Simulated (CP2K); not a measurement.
# Te2 (SMILES [Te]=[Te]), step by step, part 2 of 2

CP2K 2026.2. The steps go on from the part before.

**5. Energy and forces at PM6 (run 4)**

Input file qs.inp:

```
&GLOBAL
  PROJECT qs
  RUN_TYPE ENERGY_FORCE
  PRINT_LEVEL MEDIUM
&END

&FORCE_EVAL
  METHOD Quickstep
  &DFT
    CHARGE 0
    MULTIPLICITY 3
    SPIN_POLARIZED T
    &QS
      METHOD PM6
      EPS_DEFAULT 1.0E-10
      &SE
        &COULOMB
          CUTOFF [angstrom] 50
          RC_RANGE [angstrom] 0
        &END
        &EXCHANGE
          CUTOFF [angstrom] 50
          RC_RANGE [angstrom] 0
        &END
      &END
    &END
    ! isolated system
    &POISSON
      PERIODIC NONE
      POISSON_SOLVER ANALYTIC
    &END
    ! SCF settings
    &SCF
      SCF_GUESS ATOMIC
      EPS_SCF 1.0E-06
      MAX_SCF 80
      ADDED_MOS 2
      &DIAGONALIZATION
        ALGORITHM STANDARD
      &END
      &MIXING
        METHOD DIRECT_P_MIXING
        ALPHA 0.4
      &END
    &END
    ! extra output
    &PRINT
      &MOMENTS
        PERIODIC F
        REFERENCE COM
        MAX_MOMENT 1
      &END
      &MO ON
        ENERGIES T
        OCCUPATION_NUMBERS T
        NDIGITS 6
        &EACH
          QS_SCF 0
        &END
        ADD_LAST NUMERIC
      &END
      &HIRSHFELD OFF
      &END
    &END
  &END
  ! structure
  &SUBSYS
    &CELL
      ABC [angstrom] 8 8 10.7
      PERIODIC NONE
    &END
    &COORD
      Te     4.000000     4.000000     3.983650
      Te     4.000000     4.000000     6.716350
    &END
  &END
  ! extra output
  &PRINT
    &FORCES ON
    &END
  &END
&END
```

On the command line:

```
OMP_NUM_THREADS=1 cp2k.psmp -i qs.inp -o qs.out
```

The program printed, cut to the lines that bear on the results:

```text
CP2K| version string:                                       CP2K version 2026.2
[...]
 GLOBAL| Method name                                                        CP2K
[...]
 GLOBAL| Run type                                                   ENERGY_FORCE
[...]
 *** WARNING in qs_environment.F:2210 :: More added MOs requested than     ***
 *** available. The full set of unoccupied MOs will be used. Use           ***
 *** 'ADDED_MOS -1' to always use all available MOs and to get rid of this ***
[...]
                             - Atoms:                                          2
[...]
                             - Spherical basis functions:                      8
[...]
 Number of electrons:                                                          7
[...]
     1 P_Mix/Diag. 0.40E+00    0.0     0.50000000       -19.3761666291 -1.94E+01
[...]
    10 DIIS/Diag.  0.15E-05    0.0     0.00000061       -22.1983535085 -9.50E-10
  *** SCF run converged in    10 steps ***
  Core-core repulsion energy [eV]:                            158.78511075794981
  Core Hamiltonian energy [eV]:                              -871.88806377445815
  Two-electron integral energy [eV]:                          218.11006942766340
  Electronic energy [eV]:                                    -762.83302906062647
  Total energy [eV]:                                         -604.04791830267663
  Atomic reference energy [eV]:                               605.33609347554454
  Heat of formation [kcal/mol]:                                29.70602754338910
[...]
 SE_DIPOLE| Moment [Debye]          0.00000000      -0.00000000      -0.00000000
 SE_DIPOLE| Derivative [a.u.]       0.00000000       0.00000000       0.00000000
 ENERGY| Total FORCE_EVAL ( QS ) energy [hartree]            -22.198353508480096
 FORCES| Atomic forces [hartree/bohr]
 FORCES|   Atom     x               y               z               |f|
 FORCES|      1 -1.54741844E-18  2.83774305E-17  3.83090802E-02   3.83090802E-02
 FORCES|      2  1.54741844E-18 -2.83774305E-17 -3.83090802E-02   3.83090802E-02
 FORCES| Sum     0.00000000E+00  0.00000000E+00  0.00000000E+00
 FORCES| Total atomic force                                       0.00000000E+00
[...]
```

Wall time 0.4 s (1 thread of Arm Neoverse N1, shared host); peak memory 0.14 GiB.

**6. Energy and gradient at PM6 (run 5)**

Input file calc.inp:

```
&GLOBAL
  PROJECT calc
  RUN_TYPE ENERGY_FORCE
  PRINT_LEVEL MEDIUM
&END

&FORCE_EVAL
  METHOD QS
  &DFT
    MULTIPLICITY 3
    UKS T
    ! Quickstep
    &QS
      METHOD PM6
      EPS_DEFAULT 1.0E-10
      &SE
        &COULOMB
          CUTOFF [angstrom] 50
          RC_RANGE [angstrom] 0
        &END
        &EXCHANGE
          CUTOFF [angstrom] 50
          RC_RANGE [angstrom] 0
        &END
      &END
    &END
    &POISSON
      PERIODIC NONE
      POISSON_SOLVER ANALYTIC
    &END
    ! self-consistent field
    &SCF
      SCF_GUESS ATOMIC
      EPS_SCF 1.0E-06
      MAX_SCF 80
      ADDED_MOS 2
      &DIAGONALIZATION
        ALGORITHM STANDARD
      &END
      &MIXING
        METHOD DIRECT_P_MIXING
        ALPHA 0.4
      &END
    &END
    &PRINT
      &MOMENTS
        PERIODIC F
        REFERENCE COM
        MAX_MOMENT 1
      &END
      &MO ON
        ENERGIES T
        OCCUPATION_NUMBERS T
        NDIGITS 6
        &EACH
          QS_SCF 0
        &END
        ADD_LAST NUMERIC
      &END
      &HIRSHFELD OFF
      &END
    &END
  &END
  ! structure
  &SUBSYS
    ! vacuum box
    &CELL
      ABC 8 8 10.9
      PERIODIC NONE
    &END
    &COORD
      Te     4.000000     4.000000     4.018600
      Te     4.000000     4.000000     6.881400
    &END
  &END
  &PRINT
    &FORCES ON
    &END
  &END
&END
```

On the command line:

```
OMP_NUM_THREADS=1 cp2k.psmp calc.inp > calc.out
```

The program printed, cut to the lines that bear on the results:

```text
CP2K| version string:                                       CP2K version 2026.2
[...]
 GLOBAL| Method name                                                        CP2K
[...]
 GLOBAL| Run type                                                   ENERGY_FORCE
[...]
 *** WARNING in qs_environment.F:2210 :: More added MOs requested than     ***
 *** available. The full set of unoccupied MOs will be used. Use           ***
 *** 'ADDED_MOS -1' to always use all available MOs and to get rid of this ***
[...]
                             - Atoms:                                          2
[...]
                             - Spherical basis functions:                      8
[...]
 Number of electrons:                                                          7
[...]
     1 P_Mix/Diag. 0.40E+00    0.0     0.50000000       -19.4231056198 -1.94E+01
[...]
    10 DIIS/Diag.  0.94E-06    0.0     0.00000039       -22.1872056447 -1.58E-09
  *** SCF run converged in    10 steps ***
  Core-core repulsion energy [eV]:                            152.82917453354506
  Core Hamiltonian energy [eV]:                              -870.39858171922140
  Two-electron integral energy [eV]:                          227.64967536518969
  Electronic energy [eV]:                                    -756.57374403662652
  Total energy [eV]:                                         -603.74456950308149
  Atomic reference energy [eV]:                               605.33609347554454
  Heat of formation [kcal/mol]:                                36.70141760044542
[...]
 SE_DIPOLE| Moment [Debye]          0.00000000       0.00000000      -0.00000000
 SE_DIPOLE| Derivative [a.u.]       0.00000000       0.00000000       0.00000000
 ENERGY| Total FORCE_EVAL ( QS ) energy [hartree]            -22.187205644730891
 FORCES| Atomic forces [hartree/bohr]
 FORCES|   Atom     x               y               z               |f|
 FORCES|      1  8.25622155E-18  1.51884964E-16  5.12593083E-02   5.12593083E-02
 FORCES|      2 -8.25622155E-18 -1.51884964E-16 -5.12593083E-02   5.12593083E-02
 FORCES| Sum     0.00000000E+00  0.00000000E+00  0.00000000E+00
 FORCES| Total atomic force                                       0.00000000E+00
[...]
```

Wall time 0.4 s (1 thread of Arm Neoverse N1, shared host); peak memory 0.14 GiB.

**7. Energy and forces at PM6 (run 6)**

Input file qs.inp:

```
&GLOBAL
 PROJECT qs
 RUN_TYPE ENERGY_FORCE
 PRINT_LEVEL MEDIUM
&END GLOBAL

&FORCE_EVAL
 METHOD Quickstep
 &DFT
  CHARGE 0
  MULTIPLICITY 3
  UNRESTRICTED_KOHN_SHAM T
  &QS
   METHOD PM6
   EPS_DEFAULT 1.0E-10
   &SE
    &COULOMB
     CUTOFF [angstrom] 50
     RC_RANGE [angstrom] 0
    &END COULOMB
    &EXCHANGE
     CUTOFF [angstrom] 50
     RC_RANGE [angstrom] 0
    &END EXCHANGE
   &END SE
  &END QS
  &POISSON
   PERIODIC NONE
   POISSON_SOLVER ANALYTIC
  &END POISSON
  &SCF
   SCF_GUESS ATOMIC
   EPS_SCF 1.0E-06
   MAX_SCF 80
   ADDED_MOS 2
   &DIAGONALIZATION
    ALGORITHM STANDARD
   &END DIAGONALIZATION
   &MIXING
    METHOD DIRECT_P_MIXING
    ALPHA 0.4
   &END MIXING
  &END SCF
  &PRINT
   &MOMENTS
    PERIODIC F
    REFERENCE COM
    MAX_MOMENT 1
   &END MOMENTS
   &MO ON
    ENERGIES T
    OCCUPATION_NUMBERS T
    NDIGITS 6
    &EACH
     QS_SCF 0
    &END EACH
    ADD_LAST NUMERIC
   &END MO
   &HIRSHFELD OFF
   &END HIRSHFELD
  &END PRINT
 &END DFT
 &SUBSYS
  &CELL
   ABC [angstrom] 8 8 11.1
   PERIODIC NONE
  &END CELL
  &COORD
   Te     4.000000     4.000000     3.988450
   Te     4.000000     4.000000     7.111550
  &END COORD
 &END SUBSYS
 &PRINT
  &FORCES ON
  &END FORCES
 &END PRINT
&END FORCE_EVAL
```

On the command line:

```
OMP_NUM_THREADS=1 cp2k.psmp -i qs.inp -o qs.out
```

The program printed, cut to the lines that bear on the results:

```text
CP2K| version string:                                       CP2K version 2026.2
[...]
 GLOBAL| Method name                                                        CP2K
[...]
 GLOBAL| Run type                                                   ENERGY_FORCE
[...]
 *** WARNING in qs_environment.F:2210 :: More added MOs requested than     ***
 *** available. The full set of unoccupied MOs will be used. Use           ***
 *** 'ADDED_MOS -1' to always use all available MOs and to get rid of this ***
[...]
                             - Atoms:                                          2
[...]
                             - Spherical basis functions:                      8
[...]
 Number of electrons:                                                          7
[...]
     1 P_Mix/Diag. 0.40E+00    0.0     0.50000000       -19.4922560437 -1.95E+01
[...]
    10 DIIS/Diag.  0.46E-06    0.0     0.00000020       -22.1584835605 -1.35E-09
  *** SCF run converged in    10 steps ***
  Core-core repulsion energy [eV]:                            142.19119742341806
  Core Hamiltonian energy [eV]:                              -867.91289753252647
  Two-electron integral energy [eV]:                          245.51739652911766
  Electronic energy [eV]:                                    -745.15419926796756
  Total energy [eV]:                                         -602.96300184454947
  Atomic reference energy [eV]:                               605.33609347554454
  Heat of formation [kcal/mol]:                                54.72479740187720
[...]
 SE_DIPOLE| Moment [Debye]          0.00000000       0.00000000      -0.00000000
 SE_DIPOLE| Derivative [a.u.]       0.00000000       0.00000000       0.00000000
 ENERGY| Total FORCE_EVAL ( QS ) energy [hartree]            -22.158483560522125
 FORCES| Atomic forces [hartree/bohr]
 FORCES|   Atom     x               y               z               |f|
 FORCES|      1  2.10737000E-17 -5.54544592E-17  6.34361609E-02   6.34361609E-02
 FORCES|      2 -2.10737000E-17  5.54544592E-17 -6.34361609E-02   6.34361609E-02
 FORCES| Sum     0.00000000E+00  0.00000000E+00  0.00000000E+00
 FORCES| Total atomic force                                       0.00000000E+00
[...]
```

Run time: 0.4 s. Hardware: 1 thread of Arm Neoverse N1, shared host; peak memory 0.14 GiB.

**8. Outcome**

This closing draws on all 2 parts.

| quantity | value |
| --- | --- |
| run 1, PM6: total energy | -22.19529 Eh |
| run 1, PM6: dipole moment | 0.00 D |
| run 1, PM6: HOMO energy (highest over α and β) | -7.78 eV |
| run 1, PM6: LUMO energy (lowest over α and β) | -1.91 eV |
| run 1, PM6: heat of formation at this unrelaxed shape | 31.6 kcal/mol |
| run 1, PM6: largest force on an atom | 3.591 eV/Å |
| run 2, PM6: total energy | -22.20559 Eh |
| run 2, PM6: HOMO energy (highest over α and β) | -8.30 eV |
| run 2, PM6: LUMO energy (lowest over α and β) | -2.06 eV |
| run 2, PM6: heat of formation at this unrelaxed shape | 25.2 kcal/mol |
| run 2, PM6: largest force on an atom | 0.898 eV/Å |
| run 3, PM6: total energy | -22.20535 Eh |
| run 3, PM6: HOMO energy (highest over α and β) | -8.39 eV |
| run 3, PM6: LUMO energy (lowest over α and β) | -2.20 eV |
| run 3, PM6: heat of formation at this unrelaxed shape | 25.3 kcal/mol |
| run 3, PM6: largest force on an atom | 0.866 eV/Å |
| run 4, PM6: total energy | -22.19835 Eh |
| run 4, PM6: HOMO energy (highest over α and β) | -8.47 eV |
| run 4, PM6: LUMO energy (lowest over α and β) | -2.35 eV |
| run 4, PM6: heat of formation at this unrelaxed shape | 29.7 kcal/mol |
| run 4, PM6: largest force on an atom | 1.970 eV/Å |
| run 5, PM6: total energy | -22.18721 Eh |
| run 5, PM6: HOMO energy (highest over α and β) | -8.55 eV |
| run 5, PM6: LUMO energy (lowest over α and β) | -2.48 eV |
| run 5, PM6: heat of formation at this unrelaxed shape | 36.7 kcal/mol |
| run 5, PM6: largest force on an atom | 2.636 eV/Å |
